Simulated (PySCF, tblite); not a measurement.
# C₆H₉AsO: geometry, infrared bands and NMR shifts

Wanted: the infrared bands and NMR shifts of C₆H₉AsO (`C=C[C@@H]1[AsH]CCC1=O`), by calculation.

Programs: tblite 0.8.0 and PySCF 2.14.0, with density-fitted response routines of our own. Each step states its level of theory. These are calculated values for one molecule in the gas phase, unless marked as measured. Atoms count from 0, in the outputs and in this text.

## (1) Starting geometry

17 atoms, charge 0, multiplicity 1; geometry from: force field or distance geometry start.

Bonds of the start (Å): C0–C1 1.33, C1–C2 1.52, C2–As3 1.95, As3–C4 1.96, C4–C5 1.53, C5–C6 1.49, C6–O7 1.21, C6–C2 1.49, C0–H8 1.09, C0–H9 1.09, C1–H10 1.08, C2–H11 1.12, As3–H12 1.56, C4–H13 1.11, C4–H14 1.12, C5–H15 1.11, C5–H16 1.12.

## (2) Geometry optimisation with GFN2-xTB

What the job is given:

```
{"job": {"kind": "relax", "xc": "GFN2-xTB", "basis": "xTB"}, "charge": 0, "multiplicity": 1}
C     -2.518400     1.259700     0.560800
C     -1.355500     1.128600    -0.065600
C     -0.758600    -0.240700    -0.323600
As    -0.146900    -1.045900     1.342600
C      1.666000    -0.454100     0.891900
C      1.778000    -0.408200    -0.637600
C      0.431900    -0.132600    -1.220300
O      0.315400     0.145900    -2.395800
H     -2.926100     2.249600     0.746200
H     -3.096700     0.393300     0.891300
H     -0.819800     2.015800    -0.371500
H     -1.531700    -0.899600    -0.797900
H      0.070000    -2.445900     0.685300
H      2.430400    -1.137400     1.316000
H      1.810200     0.575200     1.304400
H      2.145600    -1.383700    -1.004600
H      2.499200     0.391900    -0.931500
```

Run with:

```bash
$ OMP_NUM_THREADS=1 python probes_run.py task.json out
```

One launch serves the whole session: the jobs run in the order shown.

Log:

```text
step      E/eV     max force
  0    -647.92471    1.733
  1    -648.00606    1.684
  2    -648.04356    0.656
  3    -648.05912    0.347
  4    -648.07228    0.241
  5    -648.07590    0.198
  6    -648.07866    0.109
  7    -648.08065    0.136
  8    -648.08264    0.147
  9    -648.08400    0.131
 10    -648.08500    0.108
 11    -648.08565    0.063
 12    -648.08621    0.061
 13    -648.08684    0.089
 14    -648.08753    0.089
 15    -648.08816    0.062
 16    -648.08873    0.056
 17    -648.08932    0.074
 18    -648.09002    0.096
 19    -648.09082    0.085
 20    -648.09162    0.062
 21    -648.09235    0.063
 22    -648.09311    0.087
 23    -648.09403    0.111
 24    -648.09505    0.089
 25    -648.09594    0.072
 26    -648.09662    0.050
 27    -648.09711    0.064
 28    -648.09750    0.057
 29    -648.09779    0.035
 30    -648.09798    0.030
 31    -648.09815    0.038
 32    -648.09836    0.043
 33    -648.09863    0.047
 34    -648.09893    0.049
 35    -648.09921    0.053
 36    -648.09948    0.046
 37    -648.09975    0.045
 38    -648.10004    0.042
 39    -648.10029    0.051
 40    -648.10053    0.059
 41    -648.10077    0.049
 42    -648.10104    0.052
 43    -648.10127    0.039
 44    -648.10145    0.032
 45    -648.10158    0.032
 46    -648.10171    0.037
 47    -648.10185    0.037
 48    -648.10198    0.030
 49    -648.10211    0.034
 50    -648.10225    0.029
 51    -648.10238    0.029
 52    -648.10247    0.020
 53    -648.10253    0.016
 54    -648.10258    0.018
 55    -648.10266    0.029
 56    -648.10277    0.033
 57    -648.10293    0.028
 58    -648.10314    0.046
 59    -648.10344    0.056
 60    -648.10388    0.060
 61    -648.10450    0.071
 62    -648.10526    0.076
 63    -648.10611    0.079
 64    -648.10719    0.111
 65    -648.10872    0.121
 66    -648.11092    0.143
 67    -648.11327    0.180
 68    -648.10872    0.430
 69    -648.11600    0.344
 70    -648.11303    0.183
 71    -648.11846    0.066
 72    -648.11953    0.170
 73    -648.12088    0.155
 74    -648.12368    0.065
 75    -648.12446    0.295
 76    -648.12577    0.072
 77    -648.12696    0.070
 78    -648.12928    0.083
 79    -648.13053    0.083
 80    -648.13174    0.086
 81    -648.13258    0.068
 82    -648.13143    0.369
 83    -648.13369    0.077
 84    -648.13415    0.059
 85    -648.13564    0.065
 86    -648.13605    0.055
 87    -648.13661    0.046
 88    -648.13697    0.041
 89    -648.13733    0.048
 90    -648.13757    0.082
 91    -648.13782    0.034
 92    -648.13798    0.030
 93    -648.13831    0.040
 94    -648.13859    0.047
 95    -648.13900    0.081
 96    -648.13933    0.049
 97    -648.13958    0.038
 98    -648.13973    0.039
 99    -648.13993    0.047
100    -648.14020    0.055
101    -648.14046    0.045
102    -648.14067    0.041
103    -648.14092    0.042
104    -648.14116    0.033
105    -648.14142    0.041
106    -648.14167    0.037
107    -648.14197    0.037
108    -648.14227    0.046
109    -648.14258    0.043
110    -648.14278    0.031
111    -648.14293    0.041
112    -648.14308    0.030
113    -648.14334    0.041
114    -648.14379    0.043
115    -648.14428    0.045
116    -648.14475    0.058
117    -648.14511    0.080
118    -648.14542    0.076
119    -648.14575    0.065
120    -648.14612    0.048
121    -648.14656    0.045
122    -648.14701    0.044
123    -648.14741    0.041
124    -648.14773    0.044
125    -648.14800    0.050
126    -648.14829    0.065
127    -648.14870    0.042
128    -648.14920    0.061
129    -648.14952    0.037
130    -648.14974    0.043
131    -648.14988    0.028
132    -648.15002    0.043
133    -648.15018    0.019
134    -648.15030    0.015
135    -648.15037    0.022
136    -648.15043    0.032
137    -648.15053    0.034
138    -648.15067    0.040
139    -648.15080    0.034
140    -648.15083    0.074
141    -648.15093    0.025
142    -648.15096    0.011
143    -648.15099    0.015
144    -648.15102    0.014
145    -648.15106    0.011
146    -648.15109    0.010
147    -648.15111    0.010
148    -648.15113    0.009
```

The steps of the relaxation: (not every step is listed)

| step | energy from step 0 (eV) | largest force (eV/Å) |
| --- | --- | --- |
| 0 | 0.0000 | 1.7326 |
| 1 | -0.0814 | 1.6841 |
| 2 | -0.1188 | 0.6555 |
| 3 | -0.1344 | 0.3468 |
| 4 | -0.1476 | 0.2414 |
| 5 | -0.1512 | 0.1980 |
| 6 | -0.1540 | 0.1089 |
| 7 | -0.1559 | 0.1362 |
| 8 | -0.1579 | 0.1472 |
| 21 | -0.1676 | 0.0635 |
| 34 | -0.1742 | 0.0486 |
| 47 | -0.1771 | 0.0372 |
| 60 | -0.1792 | 0.0598 |
| 73 | -0.1962 | 0.1545 |
| 86 | -0.2113 | 0.0547 |
| 99 | -0.2152 | 0.0467 |
| 112 | -0.2184 | 0.0303 |
| 125 | -0.2233 | 0.0503 |
| 138 | -0.2260 | 0.0404 |
| 143 | -0.2263 | 0.0146 |
| 144 | -0.2263 | 0.0141 |
| 145 | -0.2264 | 0.0112 |
| 146 | -0.2264 | 0.0102 |
| 147 | -0.2264 | 0.0102 |
| 148 | -0.2264 | 0.0091 |

Distances of close pairs at the start and the end, largest changes first:

| bond | before (Å) | after (Å) | change (Å) |
| --- | --- | --- | --- |
| C2–As3 | 1.949 | 2.002 | +0.053 |
| As3–H12 | 1.562 | 1.513 | -0.048 |
| As3–C4 | 1.960 | 1.990 | +0.031 |
| C2–H11 | 1.121 | 1.093 | -0.028 |
| C5–C6 | 1.492 | 1.519 | +0.027 |
| C1–C2 | 1.516 | 1.491 | -0.025 |
| C4–H14 | 1.118 | 1.094 | -0.024 |
| C5–H16 | 1.117 | 1.094 | -0.023 |

The final coordinates are the input of the step that follows.

## (3) Harmonic vibrations with GFN2-xTB

What the job is given:

```
{"job": {"kind": "ir", "xc": "GFN2-xTB", "basis": "xTB"}, "charge": 0, "multiplicity": 1}
C     -2.426619     1.450448     0.298431
C     -1.193167     0.976155     0.263163
C     -0.840940    -0.405196    -0.173157
As    -0.001613    -1.395107     1.351413
C      1.666277    -0.421911     0.869072
C      1.644821    -0.186358    -0.638579
C      0.250227    -0.365806    -1.214206
O      0.041400    -0.506289    -2.391282
H     -2.638383     2.453894     0.626028
H     -3.272991     0.855051    -0.003109
H     -0.361165     1.605522     0.558080
H     -1.725518    -0.905230    -0.576195
H      0.331928    -2.595814     0.492581
H      2.554306    -0.977662     1.177144
H      1.675017     0.522865     1.420957
H      2.287123    -0.902628    -1.157128
H      2.002300     0.810098    -0.913121
```

Log:

```text
mode    cm-1     km/mol
  1      16.9      5.52
  2      59.4      0.24
  3     125.7      0.14
  4     167.5      0.59
  5     199.6      0.36
  6     320.2      0.47
  7     347.7     11.79
  8     448.3      4.96
  9     511.8     21.80
 10     538.1      8.39
 11     575.4     32.96
 12     607.2      8.41
 13     681.1      1.54
 14     699.0      7.84
 15     740.7     40.87
 16     791.4     40.69
 17     825.4     21.23
 18     882.4     17.52
 19     911.1     13.02
 20     951.1      3.38
 21    1002.7     11.88
 22    1048.1     14.61
 23    1074.3     17.90
 24    1088.7     29.65
 25    1137.9    132.75
 26    1149.7      6.27
 27    1171.0     25.61
 28    1216.1      1.49
 29    1227.3     11.27
 30    1281.8      3.10
 31    1294.9      4.42
 32    1410.5      4.59
 33    1439.3      7.31
 34    1465.8      6.47
 35    1692.7     27.12
 36    1762.4    373.79
 37    1867.0    738.72
 38    2926.8     26.34
 39    2946.0     17.95
 40    2952.4     33.66
 41    2959.3     34.66
 42    2976.4     18.01
 43    3029.3     35.73
 44    3098.3     13.93
 45    3127.1     38.25
```

The strongest bands and the atoms that carry them (share of the mass-weighted mode):

| cm⁻¹ | km/mol | atoms |
| --- | --- | --- |
| 741 | 40.9 | H12 46 %, C2 23 % |
| 791 | 40.7 | H12 27 %, H13 13 %, H14 11 %, C6 10 % |
| 1138 | 132.8 | C6 29 %, H15 14 %, C2 12 %, C5 11 % |
| 1762 | 373.8 | C6 61 %, O7 38 % |
| 1867 | 738.7 | H12 98 % |
| 2959 | 34.7 | H13 75 % |
| 3029 | 35.7 | H10 92 % |
| 3127 | 38.2 | H8 63 %, H9 27 % |

## (4) NMR shieldings: PBE0/pcSseg-1

Settings changed since step 3:

```diff
@@ -1,2 +1,2 @@
-{"job": {"kind": "ir", "xc": "GFN2-xTB", "basis": "xTB"}, "charge": 0, "multiplicity": 1}
+{"job": {"kind": "nmr", "xc": "PBE0", "basis": "pcSseg-1"}, "charge": 0, "multiplicity": 1}
 C     -2.426619     1.450448     0.298431
```

Method: GIAO PBE0/pcSseg-1 NMR shielding, non-relativistic, gas phase.

Log:

```text
coarse grid: 65840 points
cycle   1  E = -2544.0667670021  dE =  3.256e-01  |g| = 1.053e+00  |ddm| = 3.930e+00
cycle   2  E = -2543.6557439941  dE =  4.110e-01  |g| = 1.733e+00  |ddm| = 2.507e+00
cycle   3  E = -2544.1911175852  dE = -5.354e-01  |g| = 3.731e-01  |ddm| = 2.118e+00
cycle   4  E = -2544.2154974105  dE = -2.438e-02  |g| = 1.044e-01  |ddm| = 3.557e-01
cycle   5  E = -2544.2175341839  dE = -2.037e-03  |g| = 3.426e-02  |ddm| = 1.285e-01
cycle   6  E = -2544.2178297980  dE = -2.956e-04  |g| = 1.060e-02  |ddm| = 4.002e-02
cycle   7  E = -2544.2178558687  dE = -2.607e-05  |g| = 3.149e-03  |ddm| = 1.092e-02
cycle   8  E = -2544.2178582569  dE = -2.388e-06  |g| = 8.644e-04  |ddm| = 3.615e-03
final grid: 139880 points
cycle   9  E = -2544.2178586930  dE =  2.025e-07  |g| = 1.459e-03  |ddm| = 3.692e-03
cycle  10  E = -2544.2178574917  dE =  1.201e-06  |g| = 2.855e-03  |ddm| = 3.551e-03
cycle  11  E = -2544.2178591321  dE = -1.640e-06  |g| = 2.865e-04  |ddm| = 2.416e-03
cycle  12  E = -2544.2178591507  dE = -1.859e-08  |g| = 2.529e-05  |ddm| = 2.377e-04
cycle  13  E = -2544.2178591508  dE = -1.401e-10  |g| = 7.845e-06  |ddm| = 2.858e-05
converged SCF energy = -2544.2178591508

GIAO shielding tensors (ppm)
atom      isotropic    diamagn.    paramagn.     s11        s22        s33       span
  0 C       63.610     251.393    -187.783    -46.484     78.785    158.528    205.013
  1 C       48.016     256.452    -208.436    -74.710     56.359    162.400    237.110
  2 C      127.234     249.613    -122.379    109.510    125.923    146.269     36.759
  3 As    1478.068    2874.506   -1396.438   1282.849   1562.132   1589.222    306.373
  4 C      170.626     248.989     -78.363    155.282    168.321    188.275     32.993
  5 C      148.107     250.811    -102.704    129.785    147.204    167.332     37.548
  6 C      -28.025     247.752    -275.777   -105.358    -38.758     60.042    165.400
  7 O     -313.287     398.087    -711.375   -882.336   -386.993    329.468   1211.804
  8 H       26.285      28.735      -2.451     23.110     24.987     30.757      7.647
  9 H       26.138      30.499      -4.362     22.408     25.213     30.792      8.384
 10 H       25.676      31.716      -6.039     22.023     23.266     31.740      9.717
 11 H       28.429      33.566      -5.137     25.754     26.813     32.721      6.967
 12 H       27.997      30.252      -2.255     22.438     22.985     38.569     16.132
 13 H       29.625      28.913       0.711     24.457     26.772     37.645     13.188
 14 H       29.723      30.008      -0.285     25.196     27.169     36.804     11.608
 15 H       29.187      29.353      -0.166     24.447     27.728     35.386     10.939
 16 H       28.815      29.306      -0.491     24.694     26.794     34.956     10.262
```

Run time: 75 s. Hardware: 1 thread of Arm Neoverse N1, shared host; peak memory 0.85 GiB.

The references, computed at this level on geometries of the same kind, shield at (ppm): 1H TMS 31.72, 13C TMS 186.9, 17O H2O 336.1, 75As AsH3 1989. Their shielding less the atom's gives the shift. The references are single molecules in the gas phase, so shifts against H2O, NH3, PH3, H3PO4 or CFCl3 are not on the usual liquid scales and can be off by tens of ppm. Shifts against hydride references such as AlH4− lie on their own scale.

| atoms | environment | σ (ppm) | δ (ppm) |
| --- | --- | --- | --- |
| C6 | ketone carbonyl carbon | -28.0 | 214.9 |
| C1 | alkene CH | 48.0 | 138.9 |
| C0 | terminal =CH2 carbon | 63.6 | 123.3 |
| C2 | sp3 CH bonded to As, α to a carbonyl | 127.2 | 59.7 |
| C5 | sp3 CH2 α to a carbonyl | 148.1 | 38.8 |
| C4 | sp3 CH2 bonded to As | 170.6 | 16.3 |
| H10 | hydrogen on an alkene CH | 25.68 | 6.04 |
| H9 | hydrogen on a terminal =CH2 carbon | 26.14 | 5.58 |
| H8 | hydrogen on a terminal =CH2 carbon | 26.28 | 5.43 |
| H12 | hydrogen on an arsenic bonded to 2 C, in a 5-membered ring | 28.00 | 3.72 |
| H11 | hydrogen on an sp3 CH bonded to As, α to a carbonyl | 28.43 | 3.29 |
| H16 | hydrogen on an sp3 CH2 α to a carbonyl | 28.81 | 2.90 |
| H15 | hydrogen on an sp3 CH2 α to a carbonyl | 29.19 | 2.53 |
| H13 | hydrogen on an sp3 CH2 bonded to As | 29.62 | 2.09 |
| H14 | hydrogen on an sp3 CH2 bonded to As | 29.72 | 1.99 |
| As3 | arsenic bonded to 2 C, H, in a 5-membered ring | 1478 | 511 |
| O7 | ketone oxygen | -313.3 | 649.4 |

Charges from the same density, by scheme (e):

| atoms | Mulliken | IAO | Hirshfeld | ESP fit |
| --- | --- | --- | --- | --- |
| C0 | -0.12 | -0.31 | -0.10 | -0.51 |
| C1 | -0.14 | -0.13 | -0.05 | -0.11 |
| C2 | -0.45 | -0.33 | -0.09 | 0.07 |
| As3 | 0.16 | 0.36 | 0.18 | -0.17 |
| C4 | -0.37 | -0.44 | -0.12 | -0.03 |
| C5 | -0.20 | -0.33 | -0.08 | -0.50 |
| C6 | 0.30 | 0.39 | 0.16 | 0.48 |
| O7 | -0.34 | -0.41 | -0.24 | -0.47 |

Mayer bond orders: C0–C1 1.99, C1–C2 0.94, C2–As3 0.94, As3–C4 0.99, C4–C5 0.99, C5–C6 0.96, C6–O7 2.03, C6–C2 0.92.

Ring of atoms C2, As3, C4, C5, C6: NICS(0) -0.9, NICS(1) -2.7, NICS(1)zz -2.7 ppm (means of both faces; NICS(1) differs between them: -4.0 and -1.5).

## (5) What came out

| quantity | value |
| --- | --- |
| strongest single infrared mode (GFN2-xTB) | 1867 cm⁻¹, 739 km/mol |
| zero-point energy (GFN2-xTB) | 81.1 kcal/mol |
| 13C shifts against TMS (PBE0/pcSseg-1) | 214.9, 138.9, 123.3, 59.7, 38.8, 16.3 ppm |
| 1H shifts against TMS (PBE0/pcSseg-1) | 6.04, 5.58, 5.43, 3.72, 3.29, 2.90, 2.53, 2.09, 1.99 ppm |
| 75As shifts against AsH3 (PBE0/pcSseg-1) | 511 ppm |
| 17O shifts against H2O (PBE0/pcSseg-1) | 649.4 ppm |

**Reading.** Over 148 steps the energy fell by 0.226 eV; of the close pairs, C2–As3 changed most, 1.949 to 2.002 Å. All 45 modes are real, so the xTB geometry is a minimum. The strongest single mode, at 1867 cm⁻¹, moves mainly H12. GFN2-xTB is a fitted tight-binding method: band positions and strengths are rough. Its intensities can rank the bands wrongly. The most deshielded carbon is C6 (ketone carbonyl carbon), at 214.9 ppm: the double bond to the heteroatom, with no lone-pair donor beside it, deshields it most. The most deshielded hydrogen is H10 (hydrogen on an alkene CH), at 6.04 ppm: attached to an sp2 carbon and in the plane of the double bond. At PBE0/pcSseg-1: The widest tensor belongs to O7: span 1212 ppm, with a paramagnetic part of -711 ppm. Spin-orbit coupling is left out, which matters for shieldings and couplings at and beside the heavy atoms.
